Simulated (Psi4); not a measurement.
# SiHSBr (SMILES S[Si]Br) at HF/STO-3G

Aim: the vertical electron affinity of SiHSBr at HF/STO-3G, from 2 runs. 

Program for the calculation: Psi4 1.11.

1 further run of the same task is left out (set aside as unsound or not needed).

## 1. The structure to begin with

The species is SiHSBr (4 atoms), meant as a singlet with charge 0. SMILES: `S[Si]Br`. Geometry: relaxed at PBE0-D4/def2-TZVP.

Bond lengths: S1–Si2 2.132 Å, Si2–Br3 2.258 Å, S1–H4 1.347 Å. Angles: S1–Si2–Br3 97.0°, Si2–S1–H4 93.1°.

## 2. A single-point energy at HF/STO-3G

Contents of brhssi.xyz:

```xyz
4
BrHSSi
S     -0.100100     0.958900    -0.584700
Si    -0.298800    -0.908900     0.423800
Br     1.856500    -1.105400     1.067300
H     -1.402100     0.995100    -0.926700
```

Contents of brhssi.py:

```python
import psi4

psi4.set_memory('1600 MB')
psi4.set_num_threads(1)
psi4.set_output_file('run.log', False)

with open('brhssi.xyz') as f:
    atoms = ''.join(f.readlines()[2:])
molecule = psi4.geometry('0 1\n' + atoms + 'symmetry c1\nno_reorient\nno_com')

psi4.set_options(dict(basis='STO-3G', puream=True, e_convergence=1e-09, d_convergence=1e-08, scf_type='pk'))

e, wfn = psi4.energy("scf", molecule=molecule, return_wfn=True)
psi4.oeprop(wfn, "DIPOLE", "WIBERG_LOWDIN_INDICES", "LOWDIN_CHARGES")
print(f'scf energy: {e:.10f} Eh')
```

Started as:

```
$ python brhssi.py
```

run.log:

```text
[...]
  Running in c1 symmetry.
[...]
  Nuclear repulsion =  273.940462620798257
[...]
  Multiplicity = 1
[...]
  Nalpha       = 33
  Nbeta        = 33
[...]
    Number of basis functions: 37
[...]
   @RHF iter   1: -3223.97590546997935   -2.56069e+00   7.00368e-03 ADIIS/DIIS
[...]
   @RHF iter  10: -3224.05795781411325   -3.63798e-12   6.80720e-09 DIIS
[...]
    Orbital Energies [Eh]
    ---------------------
    Doubly Occupied:
       1A   -484.397974     2A    -90.714709     3A    -67.972979
       4A    -63.127919     5A    -57.677248     6A    -57.675821
       7A    -57.675589     8A     -9.082038     9A     -8.627212
      10A     -6.831764    11A     -6.822912    12A     -6.821690
      13A     -6.258888    14A     -6.256917    15A     -6.254415
      16A     -5.973631    17A     -3.990059    18A     -3.989119
      19A     -3.988241    20A     -2.186724    21A     -2.184111
      22A     -2.182923    23A     -2.174766    24A     -2.174725
      25A     -0.910233    26A     -0.841119    27A     -0.555658
      28A     -0.443792    29A     -0.351724    30A     -0.318850
      31A     -0.306130    32A     -0.277602    33A     -0.235604
[...]
  @RHF Final Energy: -3224.05795781411325
   => Energetics <=
    Nuclear Repulsion Energy =            273.9404626207982574
    One-Electron Energy =               -5057.4306696616458794
    Two-Electron Energy =                1559.4322492267344842
    Total Energy =                      -3224.0579578141132515
[...]
 Multipole Moments:
 ------------------------------------------------------------------------------------
     Multipole            Electronic (a.u.)      Nuclear  (a.u.)        Total (a.u.)
 ------------------------------------------------------------------------------------
 L = 1.  Multiply by 2.5417464519 to convert [e a0] to [Debye]
 Dipole X            :       -110.4047913          109.2084066           -1.1963846
 Dipole Y            :         66.1949367          -66.2842225           -0.0892859
 Dipole Z            :        -62.6186964           62.3738123           -0.2448841
 Magnitude           :                                                    1.2244494
[...]
```

On the terminal:

```text
scf energy: -3224.0579578141 Eh
```

It took 1.8 s on 1 thread of AMD EPYC 9R45 (Zen 5), shared host; peak memory 0.2 GiB.

## 3. The doublet anion: energy and forces at UHF/STO-3G

Contents of brhssi.py:

```python
import psi4

psi4.set_memory(1600000000)
psi4.set_num_threads(1)
psi4.core.set_output_file('run.log', False)

molecule = psi4.geometry("""
-1 2
S
Si 1 2.131955
Br 2 2.25788 1 97.0131
H 1 1.346655 2 93.07109 3 -179.99932
units angstrom
symmetry c1
no_reorient
no_com
""")

psi4.set_options({
    'basis': 'STO-3G',
    'reference': 'uhf',
    'puream': True,
    'e_convergence': 1e-09,
    'd_convergence': 1e-08,
    'scf_type': 'pk',
    'maxiter': 200,
})

e_tot = psi4.gradient('scf', molecule=molecule)
print('gradient / Eh bohr^-1')
print(e_tot.np.round(6))
```

Started as:

```
$ python brhssi.py
```

run.log:

```text
[...]
  Running in c1 symmetry.
[...]
  Nuclear repulsion =  273.940450460814191
[...]
  Multiplicity = 2
[...]
  Nalpha       = 34
  Nbeta        = 33
[...]
    Number of basis functions: 37
[...]
   @UHF iter   1: -3223.86426353538582   -2.44905e+00   5.17851e-03 DIIS/ADIIS
[...]
   @UHF iter  12: -3223.90632315772746    2.27374e-12   4.59295e-09 DIIS
[...]
   @S^2 Observed:                7.547381264E-01
[...]
    Orbital Energies [Eh]
    ---------------------
    Alpha Occupied:
       1A   -484.108058     2A    -90.399598     3A    -67.525400
       4A    -62.841185     5A    -57.389984     6A    -57.389041
       7A    -57.388914     8A     -8.802174     9A     -8.323933
      10A     -6.550932    11A     -6.544111    12A     -6.543729
      13A     -5.955650    14A     -5.953509    15A     -5.952351
      16A     -5.557758    17A     -3.593422    18A     -3.570837
      19A     -3.568325    20A     -1.904819    21A     -1.902468
      22A     -1.902297    23A     -1.895781    24A     -1.895780
      25A     -0.644260    26A     -0.589434    27A     -0.305538
      28A     -0.195961    29A     -0.094404    30A     -0.092233
      31A     -0.061003    32A     -0.041996    33A      0.031944
      34A      0.127142
[...]
  @UHF Final Energy: -3223.90632315772746
   => Energetics <=
    Nuclear Repulsion Energy =            273.9404504608141906
    One-Electron Energy =               -5077.1567313646846742
    Two-Electron Energy =                1579.3099577461437093
    Total Energy =                      -3223.9063231577274564
  UHF NO Occupations:
  HONO-2 :   32  A 1.9995115
  HONO-1 :   33  A 1.9981194
[...]
 Multipole Moments:
 ------------------------------------------------------------------------------------
     Multipole            Electronic (a.u.)      Nuclear  (a.u.)        Total (a.u.)
 ------------------------------------------------------------------------------------
 L = 1.  Multiply by 2.5417464519 to convert [e a0] to [Debye]
 Dipole X            :         -0.0000150            0.0000158            0.0000008
 Dipole Y            :        -11.2940481           10.8084835           -0.4855647
 Dipole Z            :          7.2876623           -7.0324556            0.2552067
 Magnitude           :                                                    0.5485467
[...]
  -Total Gradient:
     Atom            X                  Y                   Z
    ------   -----------------  -----------------  -----------------
       1       -0.000000165523    -0.011336848798     0.036032965005
       2        0.000000012089    -0.037365897216    -0.035036373335
       3        0.000000004609     0.036809944562    -0.002633946764
       4        0.000000148826     0.011892801548     0.001637355098
[...]
```

The script printed:

```text
gradient / Eh bohr^-1
[[-0.       -0.011337  0.036033]
 [ 0.       -0.037366 -0.035036]
 [ 0.        0.03681  -0.002634]
 [ 0.        0.011893  0.001637]]
```

It took 2 s on 1 thread of AMD EPYC 9R45 (Zen 5), shared host; peak memory 0.2 GiB.

## 4. Outcome

Level: HF/STO-3G.

| quantity | value |
| --- | --- |
| singlet SiHSBr: total energy | -3224.05796 Eh |
| singlet SiHSBr: dipole moment | 3.11 D |
| singlet SiHSBr: HOMO energy | -6.41 eV |
| singlet SiHSBr: LUMO energy | 5.00 eV |
| singlet SiHSBr: HOMO–LUMO gap | 11.41 eV |
| doublet anion: total energy | -3223.90632 Eh |
| doublet anion: HOMO energy (highest over α and β) | 3.46 eV |
| doublet anion: LUMO energy (lowest over α and β) | 15.63 eV |
| doublet anion: ⟨S²⟩ | 0.755 |
| doublet anion: largest force on an atom | 2.634 eV/Å |
| vertical electron affinity (to the doublet anion) | -4.126 eV |

**Reading.** The anion lies 4.13 eV (95 kcal/mol) above the neutral: the electron isn't bound at this level, and such a value depends on the basis. Without diffuse functions anions come out too high. Hartree–Fock misses the correlation that binds many anions. In a minimal basis such a difference can be off by several eV, whatever the method. The HOMO (doublet anion) lies at positive energy, 3.46 eV: the electron is unbound at this level or held by a compact basis; values depend on the basis.
